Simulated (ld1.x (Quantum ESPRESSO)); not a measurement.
# Pseudopotential generation for protactinium: TM, LDA (PW92)

Task: generate the file, and judge it by its errors in other configurations, its logarithmic derivatives, its ghosts and its cutoff.

The numbers are computed with ld1.x (Quantum ESPRESSO) 7.5 (LDA (PW92), scalar-relativistic, spin-unpolarised reference atom).

### Step 1. Starting point

Typed settings, in words:

| Quantity | Value |
| --- | --- |
| element | protactinium (Pa, Z = 91) |
| type | norm-conserving Troullier–Martins (Kleinman–Bylander form) |
| frozen core | [Rn] |
| valence charge | 5 |
| reference configuration | 5f2 6d1 7s2 7p0 |
| partial waves | 7s (bound): rc 3.68 bohr; 7p (bound, empty): rc 5.08 bohr; 5f (bound): rc 1.78 bohr; 6d (bound): rc 2.94 bohr |
| local potential | the d channel |
| core correction | a·sin(br)/r model core, default radius (core density twice the valence density) |

The outer shells as boxes (Hund's rule for the drawing; the calculation is spin-unpolarised):

```
[Rn] core
5f [↑ ][↑ ][  ][  ][  ][  ][  ]
6d [↑ ][  ][  ][  ][  ]
7s [↑↓]
7p [  ][  ][  ]
```

### Step 2. Generating the potential

Input file Pa.in:

```
 &input
   title='Pa', zed=91., rel=1, dft='PW', iswitch=3,
   config='[Rn] 5f2 6d1 7s2 7p0',
   nld=4, rlderiv=5.50, eminld=-2.0, emaxld=5.0, deld=0.02
 /
 &inputp
   pseudotype=2, tm=.true., lloc=2,
   nlcc=.true.,
   file_pseudopw='Pa.UPF', file_wfcaegen='ae.wfc', file_wfcncgen='nc.wfc', file_beta='beta', file_chi='chi'
 /
4
7S  1  0   2.00   0.00  3.68  3.68  0.0
7P  2  1   0.00   0.00  5.08  5.08  0.0
5F  4  3   2.00   0.00  1.78  1.78  0.0
6D  3  2   1.00   0.00  2.94  2.94  0.0
 &test
   configts(1)='5f2 6d1 7s2 7p0'
 /
```

Started as:

```sh
$ ld1.x < Pa.in > Pa.out
```

Output in Pa.out (without the banner and most projector matrices):

```text
     Program LD1 v.7.5
     --------------------------- All-electron run ----------------------------

     Pa
     scalar relativistic calculation

     atomic number is 91.00
     dft =PW   lsd =0 sic =0 latt =0  beta=0.20 tr2=1.0E-14
     Exchange-correlation= PW
                           (   1   4   0   0   0   0   0)
     mesh =1291 r(mesh) = 100.90107 a.u. xmin = -7.00 dx = 0.01250
     1 Ry =  13.60569312 eV, c = 137.03599908

     n l     nl                  e(Ry)          e(Ha)          e(eV)
     1 0     1S 1( 2.00)     -8303.1685     -4151.5842   -112970.3626
     2 0     2S 1( 2.00)     -1546.0596      -773.0298    -21035.2127
     2 1     2P 1( 6.00)     -1288.9211      -644.4606    -17536.6651
     3 0     3S 1( 2.00)      -388.8037      -194.4019     -5289.9444
     3 1     3P 1( 6.00)      -317.2675      -158.6338     -4316.6444
     4 0     4S 1( 2.00)       -98.2570       -49.1285     -1336.8552
     4 1     4P 1( 6.00)       -74.8871       -37.4436     -1018.8911
     3 2     3D 1(10.00)      -254.2637      -127.1318     -3459.4332
     5 0     5S 1( 2.00)       -21.6629       -10.8314      -294.7387
     5 1     5P 1( 6.00)       -14.4700        -7.2350      -196.8745
     4 2     4D 1(10.00)       -51.0643       -25.5321      -694.7648
     6 0     6S 1( 2.00)        -3.3742        -1.6871       -45.9082
     5 2     5D 1(10.00)        -6.8457        -3.4229       -93.1411
     4 3     4F 1(14.00)       -25.6636       -12.8318      -349.1715
     6 1     6P 1( 6.00)        -1.6557        -0.8279       -22.5276
     5 3     5F 1( 2.00)        -0.1836        -0.0918        -2.4984
     6 2     6D 1( 1.00)        -0.1839        -0.0919        -2.5017
     7 0     7S 1( 2.00)        -0.3175        -0.1587        -4.3193
     7 1     7P 1( 0.00)        -0.0909        -0.0455        -1.2372

     final scf error:  8.1E-15 reached in  34 iterations

     Etot =  -54384.510512 Ry,  -27192.255256 Ha, -739938.960666 eV

     Ekin =   63734.407729 Ry,   31867.203865 Ha,  867150.792940 eV
     Encl = -137511.746818 Ry,  -68755.873409 Ha,-1870942.628008 eV
     Eh   =   20291.104607 Ry,   10145.552303 Ha,  276074.542405 eV
     Exc  =    -898.276030 Ry,    -449.138015 Ha,  -12221.668003 eV

     normalization and overlap integrals

     s(1S/1S) =  1.000000  <r> =   0.0139  <r2> =    0.0003  r(max) =   0.0082
     s(2S/2S) =  1.000000  <r> =   0.0582  <r2> =    0.0040  r(max) =   0.0492
     s(2P/2P) =  1.000000  <r> =   0.0541  <r2> =    0.0036  r(max) =   0.0419
     s(3S/3S) =  1.000000  <r> =   0.1503  <r2> =    0.0259  r(max) =   0.1390
     s(3P/3P) =  1.000000  <r> =   0.1543  <r2> =    0.0276  r(max) =   0.1407
     s(4S/4S) =  1.000000  <r> =   0.3260  <r2> =    0.1199  r(max) =   0.3093
     s(4P/4P) =  1.000000  <r> =   0.3509  <r2> =    0.1398  r(max) =   0.3293
     s(3D/3D) =  1.000000  <r> =   0.1403  <r2> =    0.0230  r(max) =   0.1152
     s(5S/5S) =  1.000000  <r> =   0.6814  <r2> =    0.5189  r(max) =   0.6467
     s(5P/5P) =  1.000000  <r> =   0.7679  <r2> =    0.6618  r(max) =   0.7147
     s(4D/4D) =  1.000000  <r> =   0.3644  <r2> =    0.1528  r(max) =   0.3334
     s(6S/6S) =  1.000000  <r> =   1.5066  <r2> =    2.5359  r(max) =   1.3863
     s(5D/5D) =  1.000000  <r> =   0.9070  <r2> =    0.9346  r(max) =   0.8201
     s(4F/4F) =  1.000000  <r> =   0.3623  <r2> =    0.1539  r(max) =   0.2906
     s(6P/6P) =  1.000000  <r> =   1.8639  <r2> =    3.9140  r(max) =   1.6514
     s(5F/5F) =  1.000000  <r> =   1.6137  <r2> =    3.3665  r(max) =   1.1070
     s(6D/6D) =  1.000000  <r> =   3.3222  <r2> =   13.2040  r(max) =   2.4946
     s(7S/7S) =  1.000000  <r> =   4.1028  <r2> =   19.0137  r(max) =   3.5400
     s(7P/7P) =  1.000000  <r> =   6.0249  <r2> =   41.5125  r(max) =   5.0236

     ------------------------ End of All-electron run ------------------------

     --------------------- Generating NC pseudopotential ---------------------

      Generating local pot.: lloc=2, matching radius rcloc =   2.9400

      Computing core charge for nlcc:

       r > 2.53 : true rho core
       r < 2.53 : rho core = a sin(br)/r    a=   1.74  b=   1.07

      Integrated core pseudo-charge :   5.28

      Wfc   7S  rcut= 3.722  Using Troullier-Martins method

      Wfc   7P  rcut= 5.024  Using Troullier-Martins method

      Wfc   5F  rcut= 1.758  Using Troullier-Martins method

     ------------------- End of pseudopotential generation -------------------

     [... the all-electron block is printed once more ...]


     Computing logarithmic derivative in   5.51742
     Computing logarithmic derivative in   5.51742
     Computing the partial wave expansion
     R is outside the sphere for l=    0 j= 0.00
     R is outside the sphere for l=    1 j= 0.00
       no projector for channel:   2
     R is outside the sphere for l=    3 j= 0.00

     ---------------------- Testing the pseudopotential ----------------------

     Pa
     scalar relativistic calculation

     atomic number is 91.00   valence charge is  5.00
     dft =PW   lsd =0 sic =0 latt =0  beta=0.20 tr2=1.0E-14
     mesh =1291 r(mesh) = 100.90107 xmin = -7.00 dx = 0.01250

     n l     nl             e AE (Ry)        e PS (Ry)    De AE-PS (Ry)
     4 3     5F   1( 2.00)       -0.18363       -0.18362       -0.00001
     3 2     6D   1( 1.00)       -0.18387       -0.18387        0.00000
     1 0     7S   1( 2.00)       -0.31746       -0.31746        0.00000
     2 1     7P   1( 0.00)       -0.09093       -0.09093        0.00000

     eps = 8.6E-15  iter =  7

     Etot =  -54384.510512 Ry,  -27192.255256 Ha, -739938.960666 eV
     Etotps =   -12.217254 Ry,      -6.108627 Ha,    -166.224208 eV

     Ekin =      20.426227 Ry,      10.213113 Ha,     277.912976 eV
     Encl =     -21.064241 Ry,     -10.532120 Ha,    -286.593593 eV
     Ehrt =       7.872813 Ry,       3.936406 Ha,     107.115072 eV
     Ecxc =      -6.886055 Ry,      -3.443028 Ha,     -93.689552 eV
     (Ecc =      -3.500068 Ry,      -1.750034 Ha,     -47.620856 eV)
     Epseu=     -12.565998 Ry,      -6.282999 Ha,    -170.969111 eV

     ---------------------- End of pseudopotential test ----------------------
```

Run time: 3.6 s. Hardware: 1 thread of Neoverse-V1, shared host. (Generation and the later configuration tests together.)

Partial waves on a coarse radial grid (AE all-electron, PS pseudo):

```csv
r (bohr),6d AE,6d PS
0.254,0.1617,0.0034
0.508,-0.1306,0.0255
0.762,-0.2556,0.0787
1.016,-0.0815,0.1645
1.270,0.1545,0.2726
1.524,0.3476,0.3846
1.778,0.4772,0.4812
2.032,0.5516,0.5488
2.286,0.5854,0.5838
2.540,0.5914,0.5911
2.794,0.5795,0.5795
3.048,0.5566,0.5566
3.302,0.5273,0.5273
3.556,0.4948,0.4948
3.810,0.4608,0.4608
4.064,0.4267,0.4267
4.318,0.3934,0.3934
4.572,0.3612,0.3612
4.826,0.3307,0.3307
5.080,0.3018,0.3018
5.334,0.2748,0.2748
5.588,0.2497,0.2497
5.842,0.2264,0.2264
6.096,0.2049,0.2049
6.350,0.1851,0.1851
6.604,0.1670,0.1670
```

(Continued in part 2 of 2.)
